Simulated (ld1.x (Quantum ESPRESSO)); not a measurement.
**A TM potential for Cd, from input to tests**

Task: generate the file, and judge it by its errors in other configurations, its logarithmic derivatives, its ghosts and its cutoff.

Program: ld1.x (Quantum ESPRESSO) 7.5. Reference atom: PBE, scalar-relativistic, spherical and spin-unpolarised. All values are calculated.

## (1) The atom and the settings

Typed settings, in words:

```
element                 : cadmium (Cd, Z = 48)
type                    : norm-conserving Troullier–Martins (Kleinman–Bylander form)
frozen core             : [Kr]
valence charge          : 12
reference configuration : 4d10 5s2 5p0
partial waves           : 5s (bound): rc 2.40 bohr; 5p (bound, empty): rc 3.40 bohr; 4f channel at -0.05 Ry: rc 2.95 bohr; 4d (bound): rc 1.40 bohr
local potential         : the d channel
core correction         : Bessel-smoothed model core inside 0.65 bohr
```

The nodes and maxima of the atom's own shells, from an earlier all-electron run, set the scale for the radii.

All-electron outer shells of the reference configuration (PBE, scalar-relativistic, ld1.x):

| shell | level (eV) | outermost node (bohr) | outermost maximum (bohr) |
| --- | --- | --- | --- |
| 4s | -105.92 | 0.43 | 0.79 |
| 4p | -66.97 | 0.43 | 0.84 |
| 4d | -11.73 | 0.42 | 0.98 |
| 5s | -5.66 | 1.07 | 2.35 |
| 5p | -1.18 | 1.20 | 3.33 |

## (2) Generation

The input, Cd.in:

```
 &input
   title='Cd', zed=48., rel=1, dft='PBE', iswitch=3,
   config='[Kr] 4d10 4f-2 5s2 5p0',
   nld=4, rlderiv=3.70, eminld=-3.0, emaxld=5.0, deld=0.02
 /
 &inputp
   pseudotype=2, tm=.true., lloc=2,
   nlcc=.true., new_core_ps=.true., rcore=0.65,
   file_pseudopw='Cd.UPF', file_wfcaegen='ae.wfc', file_wfcncgen='nc.wfc', file_beta='beta', file_chi='chi'
 /
4
5S  1  0   2.00   0.00  2.40  2.40  0.0
5P  2  1   0.00   0.00  3.40  3.40  0.0
4F  4  3  -2.00  -0.05  2.95  2.95  0.0
4D  3  2  10.00   0.00  1.40  1.40  0.0
 &test
   configts(1)='4d10 5s2 5p0'
 /
```

Run with:

```console
ld1.x < Cd.in > Cd.out
```

What the program wrote to Cd.out (without the banner and most projector matrices):

```text
     Program LD1 v.7.5
     --------------------------- All-electron run ----------------------------

     Cd
     scalar relativistic calculation

     atomic number is 48.00
     dft =PBE   lsd =0 sic =0 latt =0  beta=0.20 tr2=1.0E-14
     Exchange-correlation= PBE
                           (   1   4   3   4   0   0   0)
     mesh =1239 r(mesh) =  99.86297 a.u. xmin = -7.00 dx = 0.01250
     1 Ry =  13.60569312 eV, c = 137.03599908

     n l     nl                  e(Ry)          e(Ha)          e(eV)
     1 0     1S 1( 2.00)     -1949.6083      -974.8042    -26525.7728
     2 0     2S 1( 2.00)      -289.4416      -144.7208     -3938.0529
     2 1     2P 1( 6.00)      -259.7080      -129.8540     -3533.5072
     3 0     3S 1( 2.00)       -53.9458       -26.9729      -733.9697
     3 1     3P 1( 6.00)       -44.1926       -22.0963      -601.2706
     4 0     4S 1( 2.00)        -7.7848        -3.8924      -105.9175
     4 1     4P 1( 6.00)        -4.9220        -2.4610       -66.9671
     3 2     3D 1(10.00)       -28.9318       -14.4659      -393.6377
     4 2     4D 1(10.00)        -0.8624        -0.4312       -11.7329
     5 0     5S 1( 2.00)        -0.4159        -0.2080        -5.6592
     5 1     5P 1( 0.00)        -0.0870        -0.0435        -1.1835

     final scf error:  7.0E-15 reached in  26 iterations

     Etot =  -11189.313619 Ry,   -5594.656809 Ha, -152238.367353 eV

     Ekin =   11643.488319 Ry,    5821.744159 Ha,  158417.728944 eV
     Encl =  -27054.241347 Ry,  -13527.120673 Ha, -368091.705440 eV
     Eh   =    4530.042769 Ry,    2265.021385 Ha,   61634.371750 eV
     Exc  =    -308.603360 Ry,    -154.301680 Ha,   -4198.762607 eV

     normalization and overlap integrals

     s(1S/1S) =  1.000000  <r> =   0.0304  <r2> =    0.0012  r(max) =   0.0196
     s(2S/2S) =  1.000000  <r> =   0.1317  <r2> =    0.0204  r(max) =   0.1112
     s(2P/2P) =  1.000000  <r> =   0.1149  <r2> =    0.0161  r(max) =   0.0888
     s(3S/3S) =  1.000000  <r> =   0.3583  <r2> =    0.1468  r(max) =   0.3259
     s(3P/3P) =  1.000000  <r> =   0.3571  <r2> =    0.1480  r(max) =   0.3178
     s(4S/4S) =  1.000000  <r> =   0.8791  <r2> =    0.8757  r(max) =   0.7916
     s(4P/4P) =  1.000000  <r> =   0.9602  <r2> =    1.0567  r(max) =   0.8427
     s(3D/3D) =  1.000000  <r> =   0.3347  <r2> =    0.1333  r(max) =   0.2668
     s(4D/4D) =  1.000000  <r> =   1.2895  <r2> =    2.0329  r(max) =   0.9790
     s(5S/5S) =  1.000000  <r> =   2.8995  <r2> =    9.7602  r(max) =   2.3486
     s(5P/5P) =  1.000000  <r> =   4.5624  <r2> =   25.1869  r(max) =   3.3328

     ------------------------ End of All-electron run ------------------------

     --------------------- Generating NC pseudopotential ---------------------

      Generating local pot.: lloc=2, matching radius rcloc =   1.4000

      Computing core charge for nlcc:

       r > 0.66 : true rho core
      Core charge pseudized with two Bessel functions
      Integrated core pseudo-charge :  15.79

      Wfc   5S  rcut= 2.408  Using Troullier-Martins method

      Wfc   5P  rcut= 3.417  Using Troullier-Martins method

      Wfc   4F  rcut= 2.941  Using Troullier-Martins method

     ------------------- End of pseudopotential generation -------------------

     [... the all-electron block is printed once more ...]


     Computing logarithmic derivative in   3.70643
     Computing logarithmic derivative in   3.70643
     Computing the partial wave expansion
     R is outside the sphere for l=    0 j= 0.00
     R is outside the sphere for l=    1 j= 0.00
       no projector for channel:   2
     R is outside the sphere for l=    3 j= 0.00

     ---------------------- Testing the pseudopotential ----------------------

     Cd
     scalar relativistic calculation

     atomic number is 48.00   valence charge is 12.00
     dft =PBE   lsd =0 sic =0 latt =0  beta=0.20 tr2=1.0E-14
     mesh =1239 r(mesh) =  99.86297 xmin = -7.00 dx = 0.01250

     n l     nl             e AE (Ry)        e PS (Ry)    De AE-PS (Ry)
     3 2     4D   1(10.00)       -0.86235       -0.86236        0.00001
     1 0     5S   1( 2.00)       -0.41595       -0.41595        0.00000
     2 1     5P   1( 0.00)       -0.08698       -0.08699        0.00000

     eps = 4.4E-15  iter = 18

     Etot =  -11189.313619 Ry,   -5594.656809 Ha, -152238.367353 eV
     Etotps =  -134.614686 Ry,     -67.307343 Ha,   -1831.526112 eV

     Ekin =      77.855229 Ry,      38.927614 Ha,    1059.274351 eV
     Encl =    -241.171228 Ry,    -120.585614 Ha,   -3281.301720 eV
     Ehrt =      87.035410 Ry,      43.517705 Ha,    1184.177073 eV
     Ecxc =     -59.415896 Ry,     -29.707948 Ha,    -808.394448 eV
     (Ecc =     -40.293896 Ry,     -20.146948 Ha,    -548.226387 eV)
     Epseu=       1.081800 Ry,       0.540900 Ha,      14.718633 eV

     ---------------------- End of pseudopotential test ----------------------
```

Wall time 1.7 s (1 thread of Neoverse-V1, shared host). This counts the later configuration tests of the new file too.

Partial waves on a coarse radial grid (AE all-electron, PS pseudo):

```csv
r (bohr),4d AE,4d PS,5p AE,5p PS
0.170,-0.4457,0.0280,0.0498,0.0030
0.340,-0.2500,0.1891,0.0721,0.0119
0.510,0.3112,0.4780,-0.0828,0.0267
0.680,0.7218,0.7605,-0.1691,0.0472
0.850,0.9102,0.9189,-0.1593,0.0730
1.020,0.9419,0.9444,-0.0923,0.1038
1.190,0.8900,0.8902,-0.0035,0.1391
1.360,0.8022,0.8022,0.0866,0.1781
1.530,0.7048,0.7048,0.1690,0.2197
1.700,0.6101,0.6101,0.2402,0.2625
1.870,0.5238,0.5238,0.2999,0.3051
2.040,0.4475,0.4475,0.3489,0.3456
2.210,0.3812,0.3812,0.3882,0.3824
2.380,0.3242,0.3242,0.4191,0.4140
2.550,0.2755,0.2755,0.4427,0.4394
2.720,0.2340,0.2340,0.4601,0.4585
2.890,0.1988,0.1988,0.4722,0.4717
3.060,0.1688,0.1688,0.4798,0.4797
3.230,0.1433,0.1433,0.4834,0.4834
3.400,0.1217,0.1217,0.4838,0.4838
3.570,0.1033,0.1033,0.4816,0.4816
3.740,0.0877,0.0877,0.4770,0.4770
3.910,0.0745,0.0745,0.4707,0.4707
4.080,0.0633,0.0633,0.4628,0.4628
4.250,0.0538,0.0538,0.4538,0.4538
4.420,0.0457,0.0457,0.4438,0.4438
```

## (3) Transferability test

The input, Cd.test.in:

```
 &input
   title='Cd', zed=48., rel=1, dft='PBE', iswitch=2,
   config='[Kr] 4d10 4f-2 5s2 5p0'
 /
 &test
   file_pseudo='Cd.UPF', nconf=8,
   configts(1)='4d10 5s2 5p0',
   configts(2)='4d10 5s1 5p0',
   configts(3)='4d10 5s0 5p0',
   configts(4)='4d9 5s0 5p0',
   configts(5)='4d10 5s1 5p1',
   configts(6)='4d8 5s0 5p0',
   configts(7)='4d9 5s2 5p1',
   configts(8)='4d10 5s1.5 5p0'
 /
```

Run with:

```console
ld1.x < Cd.test.in > Cd.test.out
```

Cd.test.out, the pseudopotential blocks, each with the warnings that came before it:

```text
     ---------------------- Testing the pseudopotential ----------------------

     Cd
     scalar relativistic calculation

     atomic number is 48.00   valence charge is 12.00
     dft =PBE   lsd =0 sic =0 latt =0  beta=0.20 tr2=1.0E-14
     mesh =1239 r(mesh) =  99.86297 xmin = -7.00 dx = 0.01250

     n l     nl             e AE (Ry)        e PS (Ry)    De AE-PS (Ry)
     3 2     4D   1(10.00)       -0.86235       -0.86236        0.00001
     1 0     5S   1( 2.00)       -0.41595       -0.41595        0.00000
     2 1     5P   1( 0.00)       -0.08698       -0.08699        0.00000

     eps = 8.0E-15  iter = 18

     Etot =  -11189.313619 Ry,   -5594.656809 Ha, -152238.367353 eV
     Etotps =  -134.614686 Ry,     -67.307343 Ha,   -1831.526109 eV

     Ekin =      77.855229 Ry,      38.927615 Ha,    1059.274357 eV
     Encl =    -241.171228 Ry,    -120.585614 Ha,   -3281.301723 eV
     Ehrt =      87.035410 Ry,      43.517705 Ha,    1184.177073 eV
     Ecxc =     -59.415896 Ry,     -29.707948 Ha,    -808.394449 eV
     (Ecc =     -40.293896 Ry,     -20.146948 Ha,    -548.226387 eV)
     Epseu=       1.081800 Ry,       0.540900 Ha,      14.718633 eV

     ---------------------- End of pseudopotential test ----------------------

     ---------------------- Testing the pseudopotential ----------------------

     Cd
     [...]
     n l     nl             e AE (Ry)        e PS (Ry)    De AE-PS (Ry)
     3 2     4D   1(10.00)       -1.50745       -1.50479       -0.00266
     1 0     5S   1( 1.00)       -0.95974       -0.96079        0.00106
     2 1     5P   1( 0.00)       -0.54202       -0.54313        0.00111

     eps = 5.5E-15  iter = 15

     Etot =  -11188.632128 Ry,   -5594.316064 Ha, -152229.095197 eV
     Etotps =  -133.932673 Ry,     -66.966336 Ha,   -1822.246845 eV
     dEtot_ae =       0.681491 Ry
     dEtot_ps =       0.682013 Ry,   Delta E=      -0.000522 Ry

     [...]
     ---------------------- End of pseudopotential test ----------------------

     Warning: n=2, l=1 expected 0 nodes, found 1
     ---------------------- Testing the pseudopotential ----------------------

     Cd
     [...]
     n l     nl             e AE (Ry)        e PS (Ry)    De AE-PS (Ry)
     3 2     4D   1(10.00)       -2.23756       -2.23328       -0.00428
     1 0     5S   1( 0.00)       -1.56658       -1.57094        0.00436
     2 1     5P   1( 0.00)       -1.07267       -1.07267        0.00000

     eps = 3.3E-15  iter = 10

     Etot =  -11187.373385 Ry,   -5593.686692 Ha, -152211.969123 eV
     Etotps =  -132.671265 Ry,     -66.335633 Ha,   -1805.084519 eV
     dEtot_ae =       1.940234 Ry
     dEtot_ps =       1.943421 Ry,   Delta E=      -0.003187 Ry

     [...]
     ---------------------- End of pseudopotential test ----------------------

     ---------------------- Testing the pseudopotential ----------------------

     Cd
     [...]
     n l     nl             e AE (Ry)        e PS (Ry)    De AE-PS (Ry)
     3 2     4D   1( 9.00)       -3.36791       -3.37836        0.01045  !
     1 0     5S   1( 0.00)       -2.37125       -2.37776        0.00652  !
     2 1     5P   1( 0.00)       -1.77919       -1.77919        0.00000

     eps = 8.4E-15  iter = 18

     Etot =  -11184.579779 Ry,   -5592.289889 Ha, -152173.960183 eV
     Etotps =  -129.875163 Ry,     -64.937581 Ha,   -1767.041611 eV
     dEtot_ae =       4.733840 Ry
     dEtot_ps =       4.739523 Ry,   Delta E=      -0.005683 Ry

     [...]
     ---------------------- End of pseudopotential test ----------------------

     ---------------------- Testing the pseudopotential ----------------------

     Cd
     [...]
     n l     nl             e AE (Ry)        e PS (Ry)    De AE-PS (Ry)
     3 2     4D   1(10.00)       -1.00419       -1.00256       -0.00164
     1 0     5S   1( 1.00)       -0.50918       -0.50917       -0.00001
     2 1     5P   1( 1.00)       -0.15257       -0.15264        0.00007

     eps = 5.8E-15  iter = 18

     Etot =  -11188.970706 Ry,   -5594.485353 Ha, -152233.701793 eV
     Etotps =  -134.271746 Ry,     -67.135873 Ha,   -1826.860174 eV
     dEtot_ae =       0.342912 Ry
     dEtot_ps =       0.342940 Ry,   Delta E=      -0.000028 Ry

     [...]
     ---------------------- End of pseudopotential test ----------------------

     Warning: n=1, l=0 expected 0 nodes, found 1
     ---------------------- Testing the pseudopotential ----------------------

     Cd
     [...]
     n l     nl             e AE (Ry)        e PS (Ry)    De AE-PS (Ry)
     3 2     4D   1( 8.00)       -4.59522       -4.63213        0.03691  !
     1 0     5S   1( 0.00)       -3.24650       -3.63800        0.39151  !
     2 1     5P   1( 0.00)       -2.56540       -2.56540        0.00000

     eps = 8.9E-15  iter = 10

     Etot =  -11180.606266 Ry,   -5590.303133 Ha, -152119.897787 eV
     Etotps =  -125.878361 Ry,     -62.939181 Ha,   -1712.662357 eV
     dEtot_ae =       8.707353 Ry
     dEtot_ps =       8.736325 Ry,   Delta E=      -0.028972 Ry

     [...]
     ---------------------- End of pseudopotential test ----------------------

     BEWARE! Errors in PS-KS equations
     ---------------------- Testing the pseudopotential ----------------------

     Cd
     [...]
     n l     nl             e AE (Ry)        e PS (Ry)    De AE-PS (Ry)
     3 2     4D   1( 9.00)       -1.26867       -1.81634        0.54767  !
     1 0     5S   1( 2.00)       -0.58792       -1.06906        0.48114  !
     2 1     5P   1( 1.00)       -0.18563       -0.18563        0.00000

     eps = 9.0E-15  iter = 29

     Etot =  -11188.384156 Ry,   -5594.192078 Ha, -152225.721371 eV
     Etotps =  -133.474355 Ry,     -66.737178 Ha,   -1816.011118 eV
     dEtot_ae =       0.929463 Ry
     dEtot_ps =       1.140331 Ry,   Delta E=      -0.210868 Ry

     [...]
     ---------------------- End of pseudopotential test ----------------------

     ---------------------- Testing the pseudopotential ----------------------

     Cd
     [...]
     n l     nl             e AE (Ry)        e PS (Ry)    De AE-PS (Ry)
     3 2     4D   1(10.00)       -1.17254       -1.17120       -0.00134
     1 0     5S   1( 1.50)       -0.67852       -0.67885        0.00033
     2 1     5P   1( 0.00)       -0.30181       -0.30211        0.00030

     eps = 2.9E-15  iter = 14

     Etot =  -11189.040914 Ry,   -5594.520457 Ha, -152234.657016 eV
     Etotps =  -134.341856 Ry,     -67.170928 Ha,   -1827.814060 eV
     dEtot_ae =       0.272705 Ry
     dEtot_ps =       0.272831 Ry,   Delta E=      -0.000126 Ry

     [...]
     ---------------------- End of pseudopotential test ----------------------
```

1 test gave no usable energy difference (4d9 5s2 5p1).

Energies count from the reference configuration 4d10 5s2 5p0; the error is all-electron less pseudo. A star marks tests that logged a warning.

| valence configuration | charge | ΔE all-electron (eV) | error AE − PS (meV) |
| --- | --- | --- | --- |
| 4d10 5s1 5p0 | +1 | 9.272 | -7.1 |
| 4d10 5s0 5p0 * | +2 | 26.398 | -43 |
| 4d9 5s0 5p0 | +3 | 64.407 | -77 |
| 4d10 5s1 5p1 | 0 | 4.666 | -0.4 |
| 4d8 5s0 5p0 * | +4 | 118.470 | -394 |
| 4d10 5s1.5 5p0 | +0.5 | 3.710 | -1.7 |

## (4) Does it scatter like the atom?

Taken from the files of the generation run. The phase is arctan(r·u′/u) with u = r·R, unwrapped, with energies in Ry. A pole is an energy at which the radial function vanishes at the test radius. The pseudo phase is shifted by a multiple of π to meet the all-electron one at the reference energy. Levels narrower than the energy grid can be missing from the poles. The last column is the largest difference on the grid between −1 and +1 Ry.

| channel | radius (bohr) | reference (Ry) | poles AE | poles PS | window around the reference with phases within 0.05 rad (Ry) | largest difference near zero (rad) |
| --- | --- | --- | --- | --- | --- | --- |
| s | 3.71 | -0.42 | -0.02, 3.61 | -0.03, 3.06 | below 1.1 | 0.017 |
| p | 3.71 | -0.09 | 0.69, 4.50 | 0.68, 3.99 | below 1.7 | 0.004 |
| d | 3.71 | -0.86 | -0.84, 2.00 | -0.84, 2.00 | the whole range | 0.001 |
| f | 3.71 | -0.05 | 2.15, 4.53 | 2.23, 4.75 | below 2.6 | 0.002 |

Phases (rad) along the scan:

```csv
E (Ry),s AE,s PS,d AE,d PS
-3.00,1.402,1.402,1.418,1.418
-2.52,1.383,1.383,1.404,1.404
-2.04,1.355,1.355,1.386,1.386
-1.56,1.306,1.306,1.360,1.360
-1.08,1.191,1.190,1.300,1.300
-0.60,0.296,0.294,-1.825,-1.825
-0.12,-1.513,-1.513,-1.950,-1.950
0.36,-1.714,-1.717,-2.291,-2.291
0.84,-1.882,-1.899,-3.841,-3.840
1.32,-2.371,-2.542,-4.505,-4.505
1.80,-4.030,-4.220,-4.671,-4.671
2.28,-4.481,-4.551,-4.763,-4.763
2.76,-4.610,-4.664,-4.850,-4.850
3.24,-4.676,-4.739,-5.003,-5.003
3.72,-4.722,-4.825,-5.713,-5.710
4.20,-4.763,-5.088,-7.404,-7.403
4.68,-4.809,-7.417,-7.676,-7.676
```

## (5) Plane-wave convergence, by spherical Bessel functions

This step uses the generator's waves and projectors in a separate script. Basis: spherical Bessel functions vanishing at 20 bohr, q² up to the cutoff; potential fixed at the reference.

All-electron valence levels (Ry): 5s -0.4159, 5p -0.0870, 4d -0.8623. The lowest levels of each channel (Ry) by cutoff; the last column sums, over occupied levels, occupation times the distance from the level at 400 Ry. A positive value at high cutoff is not a bound level.

```csv
cutoff (Ry),s #1,s #2,p #1,p #2,f #1,d #1,Σ f·Δε (mRy)
8,-2.4096,-0.4108,-0.0869,0.0505,0.1127,0.0566,9199.4
18,-8.6389,-0.4150,-0.5799,-0.0870,0.1127,-0.1486,7139.7
35,-10.6469,-0.4159,-2.8260,-0.0870,0.1127,-0.6589,2034.8
60,-10.8575,-0.4159,-3.2574,-0.0870,0.1127,-0.8520,103.9
80,-10.8591,-0.4159,-3.2763,-0.0870,0.1127,-0.8618,6.0
100,-10.8601,-0.4159,-3.2765,-0.0870,0.1127,-0.8622,1.4
120,-10.8609,-0.4159,-3.2769,-0.0870,0.1127,-0.8623,0.9
160,-10.8611,-0.4159,-3.2772,-0.0870,0.1127,-0.8623,0.1
400,-10.8611,-0.4159,-3.2772,-0.0870,0.1127,-0.8624,0.0
```

The sum stays within 10 mRy from 80 Ry and within 1 mRy from 120 Ry. The sum leaves out empty levels, which can need more. Ghost test: ghost states, bound below the all-electron valence or empty levels of the same l: s at -147.8 eV, p at -44.6 eV.

## (6) What came out

| quantity | value |
| --- | --- |
| cutoffs for 10 and 1 mRy, occupied levels | 80 Ry and 120 Ry |
| bound ghosts | s at -147.77 eV, p at -44.59 eV |
| largest test error (AE − PS) | -394 meV, for 4d8 5s0 5p0 (one of 3 tests with a warning) (1 test unsolved) |
| largest phase difference near zero energy, channels read | 0.017 rad |

What this shows: A bound ghost (s, p) makes it unfit for use: electrons can fall into a state that the atom doesn't have. The worst unpolarised test, 4d8 5s0 5p0, is off by 394 meV on 118.5 eV; by total energies transferability rates as poor. That test lies far up in energy; among those under 40 eV, nearer to bonding, the largest error is 43 meV. Of the tests 1 gave no usable energy difference, which is a warning in itself. It counts as hard, with 80 Ry needed at the looser tolerance. The slowest occupied level is 4d: taken alone it needs 80 Ry to come within 1 mRy, against 18 Ry for 5s. Near zero energy the phases of the channels with partial waves agree within 0.017 rad. These are tests on the free atom; a crystal test is still owed.
